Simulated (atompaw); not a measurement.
**Li: variants of one PAW (atompaw) potential**

One potential is built and tested. Then one design choice at a time is changed, to learn what it costs or gains.

Program: atompaw 4.2.0.5. Reference atom: PBE, scalar-relativistic, spherical and spin-unpolarised. All values are calculated.

3 further runs of the same task are left out: 3 set aside as unsound or not needed.

## 1. Settings

The settings as typed:

```
element                 : lithium (Li, Z = 3)
type                    : PAW
frozen core             : none
valence charge          : 3
reference configuration : 1s2 2s0 2p1
partial waves           : 1s (bound): rc 0.65 bohr; 2s (bound, empty): rc 3.00 bohr; 2p (bound): rc 3.00 bohr; 2p channel at 4.7 Ry: rc 3.00 bohr
local potential         : troulliermartins scheme with l = 2 at 1 Ry, radius 1.95 bohr
core correction         : not asked for
augmentation charge     : besselshape compensation charge, radius 2.65 bohr; PAW radius 3.00 bohr; waves and projectors: custom rrkj gramschmidtortho
```

The outer shells as boxes (Hund's rule for the drawing; the calculation is spin-unpolarised):

```
1s [↑↓]
2s [  ]
2p [↑ ][  ][  ]
```

An earlier all-electron run gives the scale for the radii.

All-electron outer shells of the reference configuration (PBE, scalar-relativistic, ld1.x):

```json
{"shell": "1s", "level (eV)": "-53.36", "outermost node (bohr)": "–", "outermost maximum (bohr)": "0.36"}
{"shell": "2s", "level (eV)": "-3.35", "outermost node (bohr)": "0.83", "outermost maximum (bohr)": "3.12"}
{"shell": "2p", "level (eV)": "-1.56", "outermost node (bohr)": "–", "outermost maximum (bohr)": "3.86"}
```

## 2. Generation of the first potential

Li.input reads:

```
Li 3
GGA-PBE scalarrelativistic loggrid 1500 logderivrange -6 5 276
2 2 0 0 0 0
2 0 0
2 1 1
0 0 0
v
v
v
1
3.00 2.65 1.95 2.15
n
y
4.7
n
custom rrkj gramschmidtortho besselshape
2 1 troulliermartins
0.65
3.00
3.00
3.00
PWSCFOUT
UPFDX 0.0125d0 UPFXMIN -7.d0 UPFZMESH 3.d0
END
```

Run with:

```console
$ atompaw < Li.input > Li.log
```

The output, the file Li (summary file):

```text
 Completed calculations for Li (AE)

 Exchange-correlation type: GGA, Perdew-Burke-Ernzerhof

 Radial integration grid is logarithmic 
 r0 =   2.3230853E-03 h =   6.9692560E-03   n =      1500 rmax =   8.0000000E+01

 Scalar relativistic calculation

 AEatom converged in  30 iterations
   nz     =   3.00
   delta  =       4.319338339641E-17

 All Electron Orbital energies:         
  n  l      occupancy      energy
  1  0      2.0000000E+00 -3.9218917E+00
  2  0      0.0000000E+00 -2.4599622E-01
  2  1      1.0000000E+00 -1.1492080E-01

 Total energy
   Total                    :      -14.77304623683786

 ---
 Completed calculations for Li (SC)

 Exchange-correlation type: GGA, Perdew-Burke-Ernzerhof

 Radial integration grid is logarithmic 
 r0 =   2.3230853E-03 h =   6.9692560E-03   n =      1500 rmax =   8.0000000E+01

 Scalar relativistic calculation

 SCatom converged in   1 iterations
   nz     =   3.00
   delta  =       6.157024264777E-17

 Valence Electron Orbital energies:         
  n  l      occupancy      energy
   1  0      2.0000000E+00 -3.9218917E+00
   2  0      0.0000000E+00 -2.4599622E-01
   2  1      1.0000000E+00 -1.1492080E-01

 Total energy
   Total                    :      -14.77304623685493
   Valence                  :      -14.77304623685493

 PAW parameters: 
       lmax =            1
         rc =    3.0004496019213001     
        irc =         1029
   rc_shape =    2.6649556134005818     
    rc_vloc =    1.9605543465294681     
    rc_core =    2.1617260322734877     
   Vloc: Norm-conserving Troullier-Martins with l= 2;e=   1.0000E+00
   Projector type: RRKJ pseudization + Gram-Schmidt ortho.
   Bessel compensation charge shape zeroed at   2.6650E+00

 Number of basis functions     4
 No.   n  nodes  l      Energy         Cp coeff         Occ
  1    1    0    0   -0.3921892E+01  0.1000000E+01  0.2000000E+01
  2    2    1    0   -0.2459962E+00  0.8095505E+00  0.0000000E+00
  3    2    0    1   -0.1149208E+00  0.1000000E+01  0.1000000E+01
  4  999    1    1    0.4700000E+01 -0.7742371E+01  0.0000000E+00

 Eigenvalues of overlap operator (in the basis of projectors):
    1        1.11882189E-02
    2        5.81677039E-01
    3        6.74917300E+01
    4        1.57817385E+03

 Orbital leakage outside PAW augmentation regions
   orb  is_core?  %out_of_sphere
   1 0    F           0.01
   2 0    F          66.73
   2 1    F          78.41

 Summary of PAW energies
   Total valence energy     :    -14.77310013429574
   Smooth energy            :      4.41642421520105
   One center               :    -19.18952434949679
   Smooth kinetic           :     10.35849566043995
   Vloc energy              :     -4.27557141564893
   Smooth exch-corr         :     -2.89526535276770
   One-center xc            :     -0.61637138021088
```

Wall time 1.7 s (1 thread, shared host).

All-electron and pseudo partial waves u(r) = r·R(r), from the program's wave files:

| r (bohr) | 2p AE | 2p PS | 1s AE | 1s PS |
| --- | --- | --- | --- | --- |
| 0.115 | 0.0057 | 0.0021 | 0.7601 | 0.5306 |
| 0.231 | 0.0197 | 0.0082 | 1.0887 | 0.9301 |
| 0.346 | 0.0383 | 0.0182 | 1.1782 | 1.1240 |
| 0.462 | 0.0599 | 0.0320 | 1.1442 | 1.1381 |
| 0.577 | 0.0827 | 0.0488 | 1.0506 | 1.0508 |
| 0.692 | 0.1061 | 0.0683 | 0.9326 | 0.9326 |
| 0.808 | 0.1298 | 0.0903 | 0.8087 | 0.8087 |
| 0.923 | 0.1529 | 0.1137 | 0.6913 | 0.6913 |
| 1.038 | 0.1755 | 0.1382 | 0.5845 | 0.5845 |
| 1.154 | 0.1976 | 0.1634 | 0.4892 | 0.4892 |
| 1.269 | 0.2185 | 0.1884 | 0.4075 | 0.4075 |
| 1.385 | 0.2385 | 0.2131 | 0.3370 | 0.3370 |
| 1.500 | 0.2573 | 0.2367 | 0.2780 | 0.2780 |
| 1.615 | 0.2749 | 0.2590 | 0.2284 | 0.2284 |
| 1.731 | 0.2914 | 0.2801 | 0.1866 | 0.1866 |
| 1.846 | 0.3067 | 0.2994 | 0.1523 | 0.1523 |
| 1.962 | 0.3210 | 0.3171 | 0.1237 | 0.1237 |
| 2.077 | 0.3344 | 0.3330 | 0.1005 | 0.1005 |
| 2.192 | 0.3473 | 0.3473 | 0.0816 | 0.0816 |
| 2.308 | 0.3596 | 0.3602 | 0.0661 | 0.0661 |
| 2.423 | 0.3710 | 0.3717 | 0.0536 | 0.0536 |
| 2.538 | 0.3815 | 0.3820 | 0.0434 | 0.0434 |
| 2.654 | 0.3911 | 0.3914 | 0.0351 | 0.0351 |
| 2.769 | 0.3996 | 0.3998 | 0.0284 | 0.0284 |
| 2.885 | 0.4073 | 0.4073 | 0.0229 | 0.0229 |
| 3.000 | 0.4140 | 0.4140 | 0.0185 | 0.0185 |

## 3. Scattering by logarithmic derivatives

Taken from the files of the generation run. The phase is arctan(r·u′/u) with u = r·R, unwrapped, with energies in Ry. A pole is an energy at which the radial function vanishes at the test radius. The pseudo phase is shifted by a multiple of π to meet the all-electron one at the reference energy. Levels narrower than the energy grid can be missing from the poles. The last column is the largest difference on the grid between −1 and +1 Ry.

| channel | radius (bohr) | reference (Ry) | poles AE | poles PS | window around the reference with phases within 0.05 rad (Ry) | largest difference near zero (rad) |
| --- | --- | --- | --- | --- | --- | --- |
| s | 3.00 | -0.25 | 0.93 | 0.86, 4.67 | below 1.5 | 0.022 |
| p | 3.00 | -0.11 | 0.86, 4.61 | 0.86, 4.61 | the whole range | 0.000 |

Phases (rad) along the scan:

| E (Ry) | s AE | s PS | p AE | p PS |
| --- | --- | --- | --- | --- |
| -6.00 | 1.429 | 1.429 | 1.432 | 1.432 |
| -5.52 | 1.422 | 1.422 | 1.426 | 1.426 |
| -5.04 | 1.415 | 1.414 | 1.419 | 1.419 |
| -4.56 | 1.405 | 1.405 | 1.411 | 1.411 |
| -4.08 | 1.392 | 1.392 | 1.401 | 1.401 |
| -3.60 | 1.383 | 1.383 | 1.389 | 1.389 |
| -3.12 | 1.366 | 1.365 | 1.375 | 1.375 |
| -2.64 | 1.344 | 1.343 | 1.357 | 1.356 |
| -2.16 | 1.313 | 1.312 | 1.332 | 1.331 |
| -1.68 | 1.266 | 1.265 | 1.295 | 1.295 |
| -1.20 | 1.182 | 1.180 | 1.236 | 1.235 |
| -0.72 | 0.977 | 0.975 | 1.113 | 1.113 |
| -0.24 | 0.062 | 0.062 | 0.689 | 0.689 |
| 0.24 | -1.218 | -1.226 | -0.983 | -0.983 |
| 0.72 | -1.508 | -1.524 | -1.508 | -1.508 |
| 1.20 | -1.635 | -1.666 | -1.688 | -1.688 |
| 1.68 | -1.740 | -1.814 | -1.867 | -1.866 |
| 2.16 | -1.887 | -2.171 | -2.333 | -2.325 |
| 2.64 | -2.276 | -3.746 | -3.897 | -3.882 |
| 3.12 | -3.675 | -4.414 | -4.427 | -4.424 |
| 3.60 | -4.348 | -4.575 | -4.579 | -4.578 |
| 4.08 | -4.528 | -4.652 | -4.655 | -4.655 |
| 4.56 | -4.612 | -4.702 | -4.707 | -4.707 |

## 4. Cutoff and ghost test in a Bessel basis

This step uses the generator's waves and projectors in a separate script. Basis: spherical Bessel functions vanishing at 20 bohr, q² up to the cutoff; potential fixed at the reference.

All-electron valence levels (Ry): 1s -3.9219, 2s -0.2460, 2p -0.1149. The lowest levels of each channel (Ry) by cutoff; the last column sums, over occupied levels, occupation times the distance from the level at 400 Ry. A positive value at high cutoff is not a bound level.

| cutoff (Ry) | s #1 | s #2 | p #1 | d #1 | f #1 | Σ f·Δε (mRy) |
| --- | --- | --- | --- | --- | --- | --- |
| 8 | -0.2460 | -0.0180 | -0.1149 | 0.0206 | 0.0791 | 7351.8 |
| 12 | -1.0178 | -0.2460 | -0.1149 | 0.0206 | 0.0791 | 5808.1 |
| 21 | -2.6798 | -0.2460 | -0.1149 | 0.0206 | 0.0791 | 2484.2 |
| 30 | -3.2623 | -0.2460 | -0.1149 | 0.0206 | 0.0791 | 1319.2 |
| 45 | -3.6986 | -0.2460 | -0.1149 | 0.0206 | 0.0791 | 446.6 |
| 55 | -3.8165 | -0.2460 | -0.1149 | 0.0206 | 0.0791 | 210.8 |
| 80 | -3.9005 | -0.2460 | -0.1149 | 0.0206 | 0.0791 | 42.9 |
| 100 | -3.9175 | -0.2460 | -0.1149 | 0.0206 | 0.0791 | 8.9 |
| 140 | -3.9216 | -0.2460 | -0.1149 | 0.0206 | 0.0791 | 0.6 |
| 180 | -3.9217 | -0.2460 | -0.1149 | 0.0206 | 0.0791 | 0.4 |
| 400 | -3.9219 | -0.2460 | -0.1149 | 0.0206 | 0.0791 | 0.0 |

The sum stays within 10 mRy from 100 Ry and within 1 mRy from 140 Ry. The sum leaves out empty levels, which can need more. Ghost test: no level below the all-electron spectrum of its channel (s, p, d, f tested).

## 5. Now with local potential troulliermartins scheme with l = 2 at 1 Ry, radius 2.34 bohr

Li.input, as its differences from that of step 2:

```diff
@@ -10,3 +10,3 @@
 1
-3.00 2.65 1.95 2.15
+3.00 2.65 2.34 2.15
 n
```

Run with:

```console
$ atompaw < Li.input > Li.log
```

What the program wrote to the file Li (summary file):

```text
 Completed calculations for Li (AE)

 Exchange-correlation type: GGA, Perdew-Burke-Ernzerhof

 Radial integration grid is logarithmic 
 r0 =   2.3230853E-03 h =   6.9692560E-03   n =      1500 rmax =   8.0000000E+01

 Scalar relativistic calculation

 AEatom converged in  30 iterations
   nz     =   3.00
   delta  =       4.319338339641E-17

[... all-electron levels as in step 2 ...]

 Total energy
   Total                    :      -14.77304623683786

 ---
 Completed calculations for Li (SC)

 Exchange-correlation type: GGA, Perdew-Burke-Ernzerhof

 Radial integration grid is logarithmic 
 r0 =   2.3230853E-03 h =   6.9692560E-03   n =      1500 rmax =   8.0000000E+01

 Scalar relativistic calculation

 SCatom converged in   1 iterations
   nz     =   3.00
   delta  =       6.157024264777E-17

 Valence Electron Orbital energies:         
  n  l      occupancy      energy
   1  0      2.0000000E+00 -3.9218917E+00
   2  0      0.0000000E+00 -2.4599622E-01
   2  1      1.0000000E+00 -1.1492080E-01

 Total energy
   Total                    :      -14.77304623685493
   Valence                  :      -14.77304623685493

 PAW parameters: 
       lmax =            1
         rc =    3.0004496019213001     
        irc =         1029
   rc_shape =    2.6649556134005818     
    rc_vloc =    2.3504910837878472     
    rc_core =    2.1617260322734877     
   Vloc: Norm-conserving Troullier-Martins with l= 2;e=   1.0000E+00
   Projector type: RRKJ pseudization + Gram-Schmidt ortho.
   Bessel compensation charge shape zeroed at   2.6650E+00

 Number of basis functions     4
 No.   n  nodes  l      Energy         Cp coeff         Occ
  1    1    0    0   -0.3921892E+01  0.1000000E+01  0.2000000E+01
  2    2    1    0   -0.2459962E+00  0.8241731E+00  0.0000000E+00
  3    2    0    1   -0.1149208E+00  0.1000000E+01  0.1000000E+01
  4  999    1    1    0.4700000E+01 -0.6382200E+01  0.0000000E+00

 Eigenvalues of overlap operator (in the basis of projectors):
    1        1.54741247E-02
    2        6.26512459E-01
    3        4.96852021E+01
    4        8.10280853E+02

 Orbital leakage outside PAW augmentation regions
   orb  is_core?  %out_of_sphere
   1 0    F           0.01
   2 0    F          66.73
   2 1    F          78.41

 Summary of PAW energies
   Total valence energy     :    -14.77308878679963
   Smooth energy            :      5.57302975914864
   One center               :    -20.34611854594827
   Smooth kinetic           :     10.35849566043995
   Vloc energy              :     -3.11896587170134
   Smooth exch-corr         :     -2.89526535276770
   One-center xc            :     -0.61637138021088
```

It took 1.6 s on 1 thread, shared host.

Against the first potential, the loose cutoff stays at 100 Ry and there is no bound ghost.

## 6. Comparison

Cutoffs, loose and tight: the cutoffs (Ry, on a coarse ladder) from which the occupation-weighted sum of valence levels, in a spherical-Bessel basis at the reference potential, stays within 10 and 1 mRy of its value at 400 Ry; empty and scattering waves don't count. The number of plane waves in a given cell goes as the cutoff to the power 3/2; it is given for the loose cutoff, relative to the first potential. The phase difference is the largest within 1 Ry of zero, over the channels with partial waves. 3 further runs were made in the same way; their inputs and logs are not shown.

```tsv
change	outcome	cutoff, loose	cutoff, tight	plane waves, relative	bound ghosts	phase difference near zero (rad)	lowest overlap eigenvalue (Bessel basis)
first potential	generated	100 Ry	140 Ry	1.00	none	0.022	0.484
local potential troulliermartins scheme with l = 2 at 1 Ry, radius 2.34 bohr	generated	100 Ry	140 Ry	1.00	none	0.021	0.504
waves 2s (bound, empty): rc 2.16 bohr	generated	100 Ry	140 Ry	1.00	none	0.009	0.528
all radii scaled by 1.28 (s 0.84, p 3.84 bohr); local potential troulliermartins scheme with l = 2 at 1 Ry, radius 2.50 bohr; augmentation besselshape compensation charge, radius 3.38 bohr; PAW radius 3.84 bohr; waves and projectors: custom rrkj gramschmidtortho	generated	60 Ry	80 Ry	0.46	p	0.406	0.053
local potential bessel scheme, radius 1.95 bohr	generated	100 Ry	140 Ry	1.00	none	0.021	0.539
```

**Reading.** The softest is the variant "all radii scaled by 1.28 (s 0.84, p 3.84 bohr); local potential …", at 60 Ry, though it has a bound ghost; the highest cutoff read, 100 Ry, costs 2.2 times the plane waves. 1 of the 5 potentials written has a bound ghost.

The first potential by itself. By its cutoff, 100 Ry for the looser tolerance, it is hard. The slowest occupied level is 1s: taken alone it needs 120 Ry to come within 1 mRy, against 6 Ry or less for 2p. No bound ghost shows below the valence levels. Near zero energy the phases of the channels with partial waves agree within 0.022 rad.
